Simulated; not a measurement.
# C₁₀H₂+ (doublet): energies up the ladder, part 2 of 2

Wanted for C₁₀H₂+ (doublet): energies up the ladder. Charge +1. Spin multiplicity 2.

Gaussian bases. The steps go on from the part before.

### 8 Single point, B3LYP-D4/def2-TZVPP

input.yaml

```yaml
crystal:
  periodic: [false, false, false]
  atoms:
    - { symbol: C, position_ang: [0.0, 0.0, -5.71283823] }
    - { symbol: C, position_ang: [0.0, 0.0, -4.49672957] }
    - { symbol: C, position_ang: [0.0, 0.0, -3.1679797] }
    - { symbol: C, position_ang: [0.0, 0.0, -1.9308624] }
    - { symbol: C, position_ang: [0.0, 0.0, -0.62166944] }
    - { symbol: C, position_ang: [0.0, 0.0, 0.62166721] }
    - { symbol: C, position_ang: [0.0, 0.0, 1.9308604] }
    - { symbol: C, position_ang: [0.0, 0.0, 3.16797808] }
    - { symbol: C, position_ang: [0.0, 0.0, 4.49672811] }
    - { symbol: C, position_ang: [0.0, 0.0, 5.712837] }
    - { symbol: H, position_ang: [0.0, 0.0, -6.78258845] }
    - { symbol: H, position_ang: [0.0, 0.0, 6.78258702] }
magnetization:
  spin_polarized: true
  initial_magnetization: 1
total_charge: 1
basis:
  gaussian: { orbitals: def2-TZVPP }
hamiltonian:
  xc: { name: B3LYP }
  dispersion: d4
```

Launch:

```bash
> dft run input.yaml --threads 4 --pin off --max-ram 10240MiB --backend cpu --events-out ev --progress --plain --runs-dir out
```

Output:

```text
Warning: RAYON_NUM_THREADS=4 ignored (pool sized by the plan → 4); use --threads N
Engine: dft, x86_64-unknown-linux-gnu
Functional definition: B3LYP
  parameter a0 = 0.2
  parameter ax = 0.72
  parameter ac = 0.81
  exchange = (1 - a0 - ax)*slater_x + ax*b88_x + a0*exact_x
  correlation = (1 - ac)*vwn_rpa_c + ac*lyp_c
1918 factors; their error is unknown
mean field evaluation 1: about -10376.0796 eV, gradient 5.2e1 eV
mean field evaluation 2: about -10369.4700 eV, gradient 5.7e1 eV
mean field evaluation 4: about -10389.2348 eV, gradient 7.9e0 eV
mean field evaluation 8: about -10389.5794 eV, gradient 2.4e-1 eV
mean field evaluation 16: about -10389.5980 eV, gradient 8.2e-3 eV
mean field evaluation 32: about -10389.5965 eV, gradient 2.8e-1 eV
mean field -10389.59796849 eV, -381.8106830195 hartree, gradient 4.4e-5 eV, S^2 0.780144; 2 other end points of the search recorded, 0 dependent functions left out
reference -10389.59833040 eV, -381.8106963197 hartree; 31, 30 occupied and 307, 308 virtual orbitals, 1918 factors
Total energy: -10390.01565498 eV, -381.8260327150 hartree
```

Wall time 1.9 min (4 threads of AMD EPYC (Zen 3), shared host); peak memory 1.9 GiB.

### 9 Single point, wB97M-V/def2-TZVPP

Changes to input.yaml since step 8:

```diff
@@ -22,3 +22,2 @@
 hamiltonian:
-  xc: { name: B3LYP }
-  dispersion: d4
+  xc: { name: wB97M-V }
```

Launch:

```bash
> dft run input.yaml --threads 4 --pin off --max-ram 10240MiB --backend cpu --events-out ev --progress --plain --runs-dir out
```

Output (excerpt; [...] marks lines left out):

```text
Warning: RAYON_NUM_THREADS=4 ignored (pool sized by the plan → 4); use --threads N
[...]
Functional definition: wB97M-V
[...]
  gx(w, u) = 1 - cx + cx01*u + cx10*w
  gss(w, u) = css00 + css04*u^4 + css10*w + css20*w^2 + css43*w^4*u^3
  gos(w, u) = cos00 + cos10*w + (cos20 + cos21*u)*w^2 + (cos60 + cos61*u)*w^6
[...]
      + integral(e_c_pw_mod_opposite_spin*gos(b97_w_opposite, b97_u_opposite)) + vv10(b, c)
1918 factors; their error is unknown
416 factors; integrals over basis functions are off by at most 1.1e-5 eV
[...]
mean field -10385.03621985 eV, -381.6430418490 hartree, gradient 4.9e-5 eV, S^2 0.847682; 3 other end points of the search recorded, 0 dependent functions left out
reference -10385.03628253 eV, -381.6430441524 hartree; 31, 30 occupied and 307, 308 virtual orbitals, 1918 factors
Total energy: -10385.03628253 eV, -381.6430441524 hartree
```

It took 3.6 min on 4 threads of AMD EPYC (Zen 3), shared host; peak memory 2.4 GiB.

### 10 Single point, B2PLYP/def2-TZVPP

Changes to input.yaml since step 9:

```diff
@@ -22,2 +22,2 @@
 hamiltonian:
-  xc: { name: wB97M-V }
+  xc: { name: B2PLYP }
```

Launch:

```bash
> dft run input.yaml --threads 4 --pin off --max-ram 10240MiB --backend cpu --events-out ev --progress --plain --runs-dir out
```

Output (excerpt; [...] marks lines left out):

```text
Warning: RAYON_NUM_THREADS=4 ignored (pool sized by the plan → 4); use --threads N
[...]
Functional definition: B2PLYP
[...]
2120 factors; integrals over basis functions are off by at most 1.1e-3 eV
[...]
mean field -10367.15415980 eV, -380.9858882632 hartree, gradient 7.5e-6 eV, S^2 0.910173; 6 other end points of the search recorded, 0 dependent functions left out
10 core orbitals not correlated: weight in the atoms' cores, before any rotation towards them, 1.000 or more for the frozen orbitals, at most 0.000 for the correlated occupied ones
reference -10367.15438942 eV, -380.9858967017 hartree; 21, 20 occupied and 307, 308 virtual orbitals, 2120 factors
second order -49.22419583 eV of doubles, -0.00000000 eV of singles
Total energy: -10380.44492230 eV, -381.4743147762 hartree
```

Run time: 3.6 min. Hardware: 4 threads of AMD EPYC (Zen 3), shared host; peak memory 1.7 GiB.

### 11 Single point, PBE0-D4/def2-TZVPP

Changes to input.yaml since step 10:

```diff
@@ -22,2 +22,3 @@
 hamiltonian:
-  xc: { name: B2PLYP }
+  xc: pbe0
+  dispersion: d4
```

Launch:

```bash
> dft run input.yaml --threads 4 --pin off --max-ram 10240MiB --backend cpu --events-out ev --progress --plain --runs-dir out
```

Output:

```text
Warning: RAYON_NUM_THREADS=4 ignored (pool sized by the plan → 4); use --threads N
[... 2 set-up lines as earlier in the session ...]
  parameter a = 0.25
[... 2 set-up lines as earlier in the session ...]
  exchange = (1 - a)*pbe_x(kappa = kappa, mu = beta*pi^2/3) + a*exact_x
[... 1 set-up line as earlier in the session ...]
1918 factors; their error is unknown
mean field evaluation 1: about -10365.1569 eV, gradient 4.7e1 eV
mean field evaluation 2: about -10361.2565 eV, gradient 5.0e1 eV
mean field evaluation 4: about -10375.8581 eV, gradient 6.6e0 eV
mean field evaluation 8: about -10376.1138 eV, gradient 2.5e-1 eV
mean field evaluation 16: about -10376.1498 eV, gradient 5.3e-3 eV
mean field evaluation 32: about -10376.1498 eV, gradient 4.2e-5 eV
mean field -10376.14976051 eV, -381.3164704917 hartree, gradient 3.8e-5 eV, S^2 0.798410; 2 other end points of the search recorded, 0 dependent functions left out
reference -10376.14979978 eV, -381.3164719350 hartree; 31, 30 occupied and 307, 308 virtual orbitals, 1918 factors
Total energy: -10376.37118752 eV, -381.3246077845 hartree
```

It took 2.3 min on 4 threads of AMD EPYC (Zen 3), shared host; peak memory 1.9 GiB.

### 12 Single point, LDA/def2-TZVPP

Changes to input.yaml since step 11:

```diff
@@ -22,3 +22,2 @@
 hamiltonian:
-  xc: pbe0
-  dispersion: d4
+  xc: lda
```

Launch:

```bash
> dft run input.yaml --threads 4 --pin off --max-ram 10240MiB --backend cpu --events-out ev --progress --plain --runs-dir out
```

Output:

```text
Warning: RAYON_NUM_THREADS=4 ignored (pool sized by the plan → 4); use --threads N
[... 1 set-up line as earlier in the session ...]
Functional definition: SPW92
  exchange = slater_x
  correlation = pw_c
1918 factors; their error is unknown
mean field evaluation 1: about -10273.8667 eV, gradient 6.4e1 eV
mean field evaluation 2: about -10244.4749 eV, gradient 8.6e1 eV
mean field evaluation 4: about -10292.5132 eV, gradient 1.8e1 eV
mean field evaluation 8: about -10294.0805 eV, gradient 6.6e-1 eV
mean field evaluation 16: about -10294.0481 eV, gradient 4.4e-3 eV
mean field evaluation 32: about -10291.3289 eV, gradient 4.3e0 eV
mean field evaluation 64: about -10294.0271 eV, gradient 2.1e0 eV
mean field -10294.04808403 eV, -378.2992895318 hartree, gradient 7.3e-5 eV, S^2 0.753000; 5 other end points of the search recorded, 0 dependent functions left out
reference -10294.04813380 eV, -378.2992913607 hartree; 31, 30 occupied and 307, 308 virtual orbitals, 1918 factors
Total energy: -10294.04813380 eV, -378.2992913607 hartree
```

Wall time 64 s (4 threads of AMD EPYC (Zen 3), shared host); peak memory 1.3 GiB.

### 13 Single point, PBE0-D4/def2-SVP

Changes to input.yaml since step 12:

```diff
@@ -20,4 +20,5 @@
 basis:
-  gaussian: { orbitals: def2-TZVPP }
+  gaussian: { orbitals: def2-SVP }
 hamiltonian:
-  xc: lda
+  xc: pbe0
+  dispersion: d4
```

Launch:

```bash
> dft run input.yaml --threads 4 --pin off --max-ram 10240MiB --backend cpu --events-out ev --progress --plain --runs-dir out
```

Output (excerpt; [...] marks lines left out):

```text
Warning: RAYON_NUM_THREADS=4 ignored (pool sized by the plan → 4); use --threads N
[... 7 set-up lines as earlier in the session ...]
1564 factors; integrals over basis functions are off by at most 1.3e-3 eV
mean field evaluation 1: about -10356.7263 eV, gradient 3.6e1 eV
mean field evaluation 2: about -10354.4915 eV, gradient 4.0e1 eV
mean field evaluation 4: about -10364.3028 eV, gradient 4.6e0 eV
mean field evaluation 8: about -10364.8891 eV, gradient 8.8e-1 eV
mean field evaluation 16: about -10364.8971 eV, gradient 3.3e-3 eV
mean field evaluation 32: about -10364.7383 eV, gradient 2.6e0 eV
mean field -10364.89706921 eV, -380.9029417139 hartree, gradient 1.1e-5 eV, S^2 0.796075; 2 other end points of the search recorded, 0 dependent functions left out
reference -10364.89709478 eV, -380.9029426535 hartree; 31, 30 occupied and 119, 120 virtual orbitals, 1564 factors
Total energy: -10365.11848252 eV, -380.9110785029 hartree
```

It took 16 s on 4 threads of AMD EPYC (Zen 3), shared host; peak memory 0.58 GiB.

### 14 Single point, PBE-D4/def2-SVP

Changes to input.yaml since step 13:

```diff
@@ -22,3 +22,3 @@
 hamiltonian:
-  xc: pbe0
+  xc: pbe
   dispersion: d4
```

Launch:

```bash
> dft run input.yaml --threads 4 --pin off --max-ram 10240MiB --backend cpu --events-out ev --progress --plain --runs-dir out
```

Output (excerpt; [...] marks lines left out):

```text
Warning: RAYON_NUM_THREADS=4 ignored (pool sized by the plan → 4); use --threads N
[... 6 set-up lines as earlier in the session ...]
1696 factors; their error is unknown
mean field evaluation 1: about -10351.4532 eV, gradient 4.7e1 eV
mean field evaluation 2: about -10332.2370 eV, gradient 6.9e1 eV
mean field evaluation 4: about -10364.5903 eV, gradient 1.3e1 eV
mean field evaluation 8: about -10365.4077 eV, gradient 5.3e-1 eV
mean field evaluation 16: about -10365.3538 eV, gradient 3.9e-3 eV
mean field evaluation 32: about -10365.3572 eV, gradient 4.2e-2 eV
mean field evaluation 64: about -10365.3538 eV, gradient 4.9e-5 eV
mean field -10365.35379682 eV, -380.9197261441 hartree, gradient 4.9e-5 eV, S^2 0.757010; 4 other end points of the search recorded, 0 dependent functions left out
reference -10365.35383238 eV, -380.9197274506 hartree; 31, 30 occupied and 119, 120 virtual orbitals, 1696 factors
Total energy: -10365.61501840 eV, -380.9293258601 hartree
```

Wall time 16 s (4 threads of AMD EPYC (Zen 3), shared host); peak memory 0.4 GiB.

### 15 The levels compared

```
            level  C1–C2 (Å)  C2–C3 (Å)  C3–C4 (Å)  rotational constants (MHz)  highest frequency (cm⁻¹)  CPU time
PBE0-D4/def2-TZVP     1.2161     1.3287     1.2371                      297.12                         -    31 min
 PBE0-D4/def2-SVP     1.2279     1.3380     1.2482                      292.32                      3435   4.7 min
```

Constants are for the commonest isotopes at the equilibrium geometry; times are CPU times of the relaxations.

### 16 Total energies

```
               level  energy (eV)  CPU time
   PBE-D4/def2-TZVPP  -10376.8891   4.1 min
r2SCAN-D4/def2-TZVPP  -10383.4903   5.5 min
 B3LYP-D4/def2-TZVPP  -10390.0157   5.7 min
  wB97M-V/def2-TZVPP  -10385.0363    12 min
   B2PLYP/def2-TZVPP  -10380.4449    10 min
  PBE0-D4/def2-TZVPP  -10376.3712     6 min
      LDA/def2-TZVPP  -10294.0481   2.2 min
    PBE0-D4/def2-SVP  -10365.1185      56 s
     PBE-D4/def2-SVP  -10365.6150      56 s
```

### 17 Outcome

This closing draws on all 2 parts.

| quantity | value |
| --- | --- |
| C1–C2 at PBE0-D4/def2-SVP | 1.228 Å |
| C2–C3 at PBE0-D4/def2-SVP | 1.338 Å |
| C3–C4 at PBE0-D4/def2-SVP | 1.248 Å |
| frequencies at PBE0-D4/def2-SVP | 41 to 3435 cm⁻¹ |
| energy at PBE-D4/def2-SVP | -10365.615 eV |

What this shows: The C1–C2 distance spreads over 0.012 Å, from PBE0-D4/def2-TZVP (shortest) to PBE0-D4/def2-SVP. No mode is imaginary, so the geometry is a minimum. These totals serve in differences with atoms or fragments at the same level; alone they don't rank the methods. <S²> exceeds the pure value by up to 0.16: some mean fields break spin symmetry, which blurs their results.
